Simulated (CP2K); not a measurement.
**PM3 run of C3H8BN (SMILES NC1BCC1)**

Aim: the energy difference between two shapes of C3H8BN at PM3, from 2 runs. 

The results are computed with CP2K 2026.2.

## Step 1: Starting point

C3H8BN has 13 atoms, charge 0, and is taken as a singlet. SMILES: `NC1BCC1`. The shape comes from a force field and isn't a relaxed structure. This is one conformer, not always the lowest.

Bond lengths: N1–C2 1.404 Å, C2–B3 1.598 Å, B3–C4 1.674 Å, C2–C5 1.527 Å, C4–C5 1.560 Å, N1–H6 1.101 Å, N1–H7 1.019 Å, C2–H8 1.094 Å, B3–H9 1.228 Å, C4–H10 1.058 Å, C4–H11 1.092 Å, C5–H12 1.076 Å, C5–H13 1.057 Å. Some angles: N1–C2–B3 112.2°, N1–C2–C5 112.9°, B3–C2–C5 93.6°, C2–B3–C4 85.2°, B3–C4–C5 89.5°, C2–C5–C4 91.7°, N1–C2–H8 113.3°, B3–C2–H8 111.4°, C5–C2–H8 112.0°, C2–N1–H6 111.9°.

## Step 2: Energy and forces at PM3

calc.py

```python
import numpy as np
from ase import Atoms
from ase.calculators.cp2k import CP2K

atoms = Atoms(['N', 'C', 'B', 'C', 'C', 'H', 'H', 'H', 'H', 'H', 'H', 'H', 'H'],
              positions=[(-1.801800, -0.223800, -0.001300),
                         (-0.504700, -0.459900, 0.482600),
                         (0.176100, 0.867300, 1.056200),
                         (1.323200, 0.625700, -0.138500),
                         (0.525300, -0.620100, -0.633600),
                         (-1.823300, 0.595700, -0.735800),
                         (-2.174900, -1.039800, -0.483400),
                         (-0.455300, -1.279100, 1.206600),
                         (0.050000, 1.655200, 1.990200),
                         (2.272800, 0.391900, 0.264200),
                         (1.218000, 1.443300, -0.854700),
                         (0.132000, -0.481400, -1.626000),
                         (1.083000, -1.509600, -0.511700)])
atoms.set_cell([14.4, 13.2, 13.6])
atoms.center()
template = """
&FORCE_EVAL
    METHOD QUICKSTEP
    &DFT
        CHARGE 0
        MULTIPLICITY 1
        &QS
            METHOD PM3
            EPS_DEFAULT 1.0E-10
            &SE
                &COULOMB
                    CUTOFF [angstrom] 50
                    RC_RANGE [angstrom] 0
                &END COULOMB
                &EXCHANGE
                    CUTOFF [angstrom] 50
                    RC_RANGE [angstrom] 0
                &END EXCHANGE
            &END SE
        &END QS
        &POISSON
            PERIODIC NONE
            POISSON_SOLVER ANALYTIC
        &END POISSON
        ! SCF settings
        &SCF
            SCF_GUESS ATOMIC
            EPS_SCF 1.0E-06
            MAX_SCF 50
            &OT ON
                MINIMIZER DIIS
                PRECONDITIONER FULL_SINGLE_INVERSE
            &END OT
            &OUTER_SCF
                EPS_SCF 1.0E-06
                MAX_SCF 10
            &END OUTER_SCF
        &END SCF
        ! extra output
        &PRINT
            &MOMENTS
                PERIODIC F
                REFERENCE COM
                MAX_MOMENT 1
            &END MOMENTS
            &MO_CUBES
                NLUMO 5
                NHOMO -1
                WRITE_CUBE F
            &END MO_CUBES
            &HIRSHFELD OFF
            &END HIRSHFELD
        &END PRINT
    &END DFT
    ! structure
    &SUBSYS
    &END SUBSYS
&END FORCE_EVAL
"""
calc = CP2K(command="cp2k.psmp -s", label="qs", inp=template, basis_set=None, basis_set_file=None, potential_file=None, pseudo_potential=None, xc=None, cutoff=None, max_scf=None, charge=None, uks=False,
            force_eval_method=None, print_level="LOW", poisson_solver=None, stress_tensor=False)
atoms.calc = calc
print("E / eV:", round(atoms.get_potential_energy(), 6))
forces = atoms.get_forces()
print(np.array2string(forces, precision=5, suppress_small=True))
print("largest force / (eV/A): %.4f" % np.linalg.norm(forces, axis=1).max())
```

Started as:

```console
OMP_NUM_THREADS=1 python calc.py
```

Log:

```text
E / eV: -698.234292
[[-3.4159   1.83977 -2.64061]
 [ 1.176   -0.05891  0.39096]
 [ 1.49567 -0.21226 -0.81332]
 [-2.92509  0.05073  0.4924 ]
 [ 0.82955  2.20797  1.61848]
 [ 0.18017 -2.26975  2.02845]
 [ 0.34148  0.68786  0.41584]
 [-0.24857 -0.28066  0.35085]
 [ 0.02299 -0.61918 -0.78657]
 [ 1.20948  0.13324  0.14421]
 [ 0.66823  0.15134  0.05047]
 [-0.11916 -0.24147 -0.91319]
 [ 0.78516 -1.38869 -0.33796]]
largest force / (eV/A): 4.6932
```

qs.out:

```text
CP2K| version string:                                       CP2K version 2026.2
 CP2K| Input file name                                                    qs.inp

 GLOBAL| Basis set file name                                           BASIS_SET
 GLOBAL| Potential file name                                           POTENTIAL
 GLOBAL| Coordinate file name                                      __STD_INPUT__
 GLOBAL| Method name                                                        CP2K
 GLOBAL| Project name                                                         qs
 GLOBAL| Run type                                                   ENERGY_FORCE
 GLOBAL| FFT library                                                       FFTW3
 GLOBAL| Diagonalization library                                       ScaLAPACK
 GLOBAL| Global print level                                                  LOW
 GLOBAL| Total number of message passing processes                             1
 GLOBAL| Number of threads for this process                                    1
 GLOBAL| CPU model name                                                  UNKNOWN

 GENERATE|  Preliminary Number of Bonds generated:                             0
 GENERATE|  Achieved consistency in connectivity generation.

 *** WARNING in qs_kind_types.F:2264 :: Information provided in the input ***
 *** file regarding BASIS for KIND <N> will be ignored!                   ***

 *** WARNING in qs_kind_types.F:2264 :: Information provided in the input ***
 *** file regarding BASIS for KIND <C> will be ignored!                   ***

 *** WARNING in qs_kind_types.F:2264 :: Information provided in the input ***
 *** file regarding BASIS for KIND <B> will be ignored!                   ***

 *** WARNING in qs_kind_types.F:2264 :: Information provided in the input ***
 *** file regarding BASIS for KIND <H> will be ignored!                   ***

                                   2008 - 2015

 SEMIEMPIRICAL|                             Coulomb Integral cutoff/taper values
 SEMIEMPIRICAL| Cutoff [a.u.]                                             94.486
 SEMIEMPIRICAL| Taper  [a.u.]                                             94.486
 SEMIEMPIRICAL| Range  [a.u.]                                              0.000

 SEMIEMPIRICAL|                            Exchange Integral cutoff/taper values
 SEMIEMPIRICAL| Cutoff [a.u.]                                             94.486
 SEMIEMPIRICAL| Taper  [a.u.]                                             94.486
 SEMIEMPIRICAL| Range  [a.u.]                                              0.000

 TOTAL NUMBERS AND MAXIMUM NUMBERS

  Total number of            - Atomic kinds:                                   4
                             - Atoms:                                         13
                             - Shell sets:                                    18
                             - Shells:                                        18
                             - Primitive Cartesian functions:                108
                             - Cartesian basis functions:                     28
                             - Spherical basis functions:                     28

  Maximum angular momentum of the orbital basis functions:                     1

 SCF PARAMETERS         Density guess:                                    ATOMIC
                        --------------------------------------------------------
                        max_scf:                                              50
                        max_scf_history:                                       0
                        max_diis:                                              4
                        --------------------------------------------------------
                        eps_scf:                                        1.00E-06
                        eps_scf_history:                                0.00E+00
                        eps_diis:                                       0.00E+00
                        eps_eigval:                                     1.00E-05
                        --------------------------------------------------------
                        level_shift [a.u.]:                             0.000000
                        --------------------------------------------------------
                        Outer loop SCF in use
                        No variables optimised in outer loop
                        eps_scf                                         1.00E-06
                        max_scf                                               10
                        No outer loop optimization
                        step_size                                       5.00E-01

 Extrapolation method: initial_guess

 Number of electrons:                                                         28
 Number of occupied orbitals:                                                 14
 Number of molecular orbitals:                                                14

 Number of orbital functions:                                                 28
 Number of independent orbital functions:                                     28

 SCF WAVEFUNCTION OPTIMIZATION

  ----------------------------------- OT ---------------------------------------
  Minimizer      : DIIS                : direct inversion
                                         in the iterative subspace
                                         using   7 DIIS vectors
                                         safer DIIS on
  Preconditioner : FULL_SINGLE_INVERSE : inversion of
                                         H + eS - 2*(Sc)(c^T*H*c+const)(Sc)^T
  Precond_solver : DEFAULT
  stepsize       :    0.08000000                  energy_gap     :    0.08000000
  eps_taylor     :   0.10000E-15                  max_taylor     :             4
  ----------------------------------- OT ---------------------------------------

  Step     Update method      Time    Convergence         Total energy    Change
  ------------------------------------------------------------------------------
     1 OT DIIS     0.80E-01    0.0     0.25487122       -19.6290973374 -1.96E+01
     2 OT DIIS     0.80E-01    0.0     0.17726791       -21.3747505807 -1.75E+00
     3 OT DIIS     0.80E-01    0.0     0.14556863       -22.1797126881 -8.05E-01
     4 OT DIIS     0.80E-01    0.0     0.13010364       -22.5304832511 -3.51E-01
     5 OT DIIS     0.80E-01    0.0     0.09304311       -23.2652163487 -7.35E-01
     6 OT DIIS     0.80E-01    0.0     0.11691189       -23.3405843517 -7.54E-02
     7 OT DIIS     0.80E-01    0.0     0.09923604       -23.6171487527 -2.77E-01
     8 OT DIIS     0.80E-01    0.0     0.10491550       -23.9312368205 -3.14E-01
     9 OT DIIS     0.80E-01    0.0     0.08191875       -24.1034222624 -1.72E-01
    10 OT SD       0.80E-01    0.0     0.06047956       -24.4065752538 -3.03E-01
    11 OT DIIS     0.80E-01    0.0     0.05755267       -24.5173010005 -1.11E-01
    12 OT SD       0.80E-01    0.0     0.07506430       -24.4866513190  3.06E-02
    13 OT SD       0.80E-01    0.0     0.06578554       -24.6408196907 -1.54E-01
    14 OT SD       0.80E-01    0.0     0.06151584       -24.7642876624 -1.23E-01
    15 OT SD       0.80E-01    0.0     0.05887708       -24.8719801090 -1.08E-01
    16 OT SD       0.80E-01    0.0     0.05718554       -24.9708421001 -9.89E-02
[... 26 lines of this table left out ...]
    43 OT DIIS     0.80E-01    0.0     0.00072200       -25.6578764666 -1.00E-04
    44 OT DIIS     0.80E-01    0.0     0.00068385       -25.6579975626 -1.21E-04
    45 OT DIIS     0.80E-01    0.0     0.00064513       -25.6581375288 -1.40E-04
    46 OT DIIS     0.80E-01    0.0     0.00060685       -25.6582983941 -1.61E-04
    47 OT DIIS     0.80E-01    0.0     0.00057276       -25.6584314490 -1.33E-04
    48 OT DIIS     0.80E-01    0.0     0.00052935       -25.6585681951 -1.37E-04
    49 OT DIIS     0.80E-01    0.0     0.00048421       -25.6586922900 -1.24E-04
    50 OT DIIS     0.80E-01    0.0     0.00045494       -25.6587921385 -9.98E-05

  Leaving inner SCF loop after reaching    50 steps.

  Core-core repulsion energy [eV]:                           2077.37041423176652
  Core Hamiltonian energy [eV]:                             -1045.41044388399519
  Two-electron integral energy [eV]:                        -3460.34242504934355
  Electronic energy [eV]:                                   -2775.58165640866719

  Total energy [eV]:                                         -698.21124217690056

  Atomic reference energy [eV]:                               699.09090396946590
  Heat of formation [kcal/mol]:                                20.28548445056095

  outer SCF iter =    1 RMS gradient =   0.45E-03 energy =        -25.6587921385

  ----------------------------------- OT ---------------------------------------
  Minimizer      : DIIS                : direct inversion
                                         in the iterative subspace
                                         using   7 DIIS vectors
                                         safer DIIS on
  Preconditioner : FULL_SINGLE_INVERSE : inversion of
                                         H + eS - 2*(Sc)(c^T*H*c+const)(Sc)^T
  Precond_solver : DEFAULT
  stepsize       :    0.08000000                  energy_gap     :    0.08000000
  eps_taylor     :   0.10000E-15                  max_taylor     :             4
  ----------------------------------- OT ---------------------------------------

  Step     Update method      Time    Convergence         Total energy    Change
  ------------------------------------------------------------------------------
     1 OT DIIS     0.80E-01    0.0     0.00322130       -25.6588538791 -6.17E-05
     2 OT DIIS     0.80E-01    0.0     0.00244994       -25.6591391192 -2.85E-04
     3 OT DIIS     0.80E-01    0.0     0.00097443       -25.6595412323 -4.02E-04
     4 OT DIIS     0.80E-01    0.0     0.00041376       -25.6596180626 -7.68E-05
     5 OT DIIS     0.80E-01    0.0     0.00022852       -25.6596318898 -1.38E-05
     6 OT DIIS     0.80E-01    0.0     0.00012012       -25.6596369451 -5.06E-06
     7 OT DIIS     0.80E-01    0.0     0.00006977       -25.6596383061 -1.36E-06
     8 OT DIIS     0.80E-01    0.0     0.00005001       -25.6596387444 -4.38E-07
     9 OT DIIS     0.80E-01    0.0     0.00002833       -25.6596390494 -3.05E-07
    10 OT DIIS     0.80E-01    0.0     0.00001919       -25.6596391337 -8.43E-08
    11 OT DIIS     0.80E-01    0.0     0.00001305       -25.6596391709 -3.72E-08
    12 OT DIIS     0.80E-01    0.0     0.00000804       -25.6596391914 -2.04E-08
    13 OT DIIS     0.80E-01    0.0     0.00000570       -25.6596391972 -5.88E-09
    14 OT DIIS     0.80E-01    0.0     0.00000332       -25.6596392008 -3.59E-09
    15 OT DIIS     0.80E-01    0.0     0.00000148       -25.6596392021 -1.26E-09
    16 OT DIIS     0.80E-01    0.0     0.00000106       -25.6596392022 -1.31E-10
    17 OT DIIS     0.80E-01    0.0     0.00000068       -25.6596392023 -8.03E-11

  *** SCF run converged in    17 steps ***

  Core-core repulsion energy [eV]:                           2077.37041423176652
  Core Hamiltonian energy [eV]:                             -1045.61929625635753
  Two-electron integral energy [eV]:                        -3459.97081985993918
  Electronic energy [eV]:                                   -2775.60470618632689

  Total energy [eV]:                                         -698.23429195456060

  Atomic reference energy [eV]:                               699.09090396946590
  Heat of formation [kcal/mol]:                                19.75394390820255

  outer SCF iter =    2 RMS gradient =   0.68E-06 energy =        -25.6596392023
  outer SCF loop converged in   2 iterations or   67 steps

 SE_DIPOLE| Dipole type                                             non-periodic
 SE_DIPOLE| Moment [a.u.]          -0.30513483       0.11495354       0.38529516
 SE_DIPOLE| Moment [Debye]         -0.77557530       0.29218272       0.97932251
 SE_DIPOLE| Derivative [a.u.]       0.00000000       0.00000000       0.00000000

 *** WARNING in qs_scf_post_se.F:140 :: Printing of MO cube files not ***
 *** implemented for Semi-Empirical method.                           ***

 ENERGY| Total FORCE_EVAL ( QS ) energy [hartree]            -25.659639202328606

 -------------------------------------------------------------------------------
 -                                                                             -
 -                                T I M I N G                                  -
 -                                                                             -
 -------------------------------------------------------------------------------
 SUBROUTINE                       CALLS  ASD         SELF TIME        TOTAL TIME
                                MAXIMUM       AVERAGE  MAXIMUM  AVERAGE  MAXIMUM
 CP2K                                 1  1.0    0.060    0.060    0.812    0.812
 qs_forces                            1  2.0    0.000    0.000    0.738    0.738
 qs_energies                          1  3.0    0.000    0.000    0.734    0.734
 scf_env_do_scf                       1  4.0    0.000    0.000    0.730    0.730
 scf_env_do_scf_inner_loop           67  5.0    0.004    0.004    0.713    0.713
 qs_scf_new_mos                      67  6.0    0.000    0.000    0.642    0.642
 qs_scf_loop_do_ot                   67  7.0    0.000    0.000    0.641    0.641
 ot_scf_mini                         67  8.0    0.001    0.001    0.610    0.610
 dbcsr_multiply_generic            1437 11.2    0.034    0.034    0.544    0.544
 ot_mini                             67  9.0    0.000    0.000    0.414    0.414
 qs_ot_get_derivative                67 10.0    0.000    0.000    0.345    0.345
 make_m2s                          2874 12.2    0.016    0.016    0.225    0.225
 qs_ot_get_derivative_diag           49 11.0    0.001    0.001    0.190    0.190
 multiply_cannon                   1437 12.2    0.088    0.088    0.152    0.152
 qs_ot_get_p                         69  8.9    0.000    0.000    0.145    0.145
 -------------------------------------------------------------------------------

 -------------------------------------------------------------------------------
```

Run time: 1.9 s. Hardware: 1 thread of Arm Neoverse N1, shared host; peak memory 0.14 GiB.

(Part 1 of 2 ends here.)
